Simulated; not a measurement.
# AuCl: the cost of one run

Method: DFT PBE+D3(BJ), scalar-relativistic, plane waves, PAW.

## Step 1: Starting point

Symmetry: P4_2/ncm, No. 138, tetragonal system. Conventional cell: a = 4.272 Å, b = 4.272 Å, c = 11.558 Å, α = 90.00°, β = 90.00°, γ = 90.00°. Around Au (site symmetry 2/m) lie 2 Cl at 2.33 Å. Cl (site symmetry 2mm) is surrounded by 2 Au at 2.33 Å.

As a file:

```cif
data_structure
_symmetry_space_group_name_H-M 'P 1'
_symmetry_Int_Tables_number 1
_cell_length_a 4.2724
_cell_length_b 4.2724
_cell_length_c 11.5585
_cell_angle_alpha 90.000
_cell_angle_beta 90.000
_cell_angle_gamma 90.000
_cell_volume 210.98
loop_
_atom_site_label
_atom_site_type_symbol
_atom_site_fract_x
_atom_site_fract_y
_atom_site_fract_z
_atom_site_occupancy
Au1 Au 0.25000 0.75000 0.75000 1
Au2 Au 0.75000 0.75000 0.25000 1
Au3 Au 0.25000 0.25000 0.25000 1
Au4 Au 0.75000 0.25000 0.75000 1
Cl1 Cl 0.50000 0.00000 0.90379 1
Cl2 Cl 0.50000 0.00000 0.40379 1
Cl3 Cl 0.00000 0.50000 0.09621 1
Cl4 Cl 0.00000 0.50000 0.59621 1
```

Source of the structure: the Materials Project (structure only).

## Step 2: A first look at the start

The input, input.yaml:

```yaml
crystal:
  lattice:
    - [4.27236233, 0.0, 0.0]
    - [0.0, 4.27236233, 0.0]
    - [0.0, 0.0, 11.5584511]
  atoms:
    - { symbol: Au, position: [0.25, 0.75, 0.75] }
    - { symbol: Au, position: [0.75, 0.75, 0.25] }
    - { symbol: Au, position: [0.25, 0.25, 0.25] }
    - { symbol: Au, position: [0.75, 0.25, 0.75] }
    - { symbol: Cl, position: [0.5, 0.0, 0.9037869] }
    - { symbol: Cl, position: [0.5, 0.0, 0.4037869] }
    - { symbol: Cl, position: [0.0, 0.5, 0.0962131] }
    - { symbol: Cl, position: [0.0, 0.5, 0.5962131] }
basis:
  ecutwfc: 420
kpoints:
  mp_grid: { grid: [4, 4, 2] }
hamiltonian:
  xc: pbe
  dispersion: d3bj
scf:
  occupations: { method: gaussian, width: 0.1 }
output:
  forces: true
  stress: true
  eigenvalues: true
```

On the command line:

```
> dft run input.yaml --threads 4 --pin off --max-ram 5120MiB --backend cpu --events-out ev --progress --plain --runs-dir out
```

**Question.** How long does this run take on 4 threads of an x86-64 CPU, shared host, and how much memory does it need?

About 1.2 s, with a peak of 0.79 GiB.
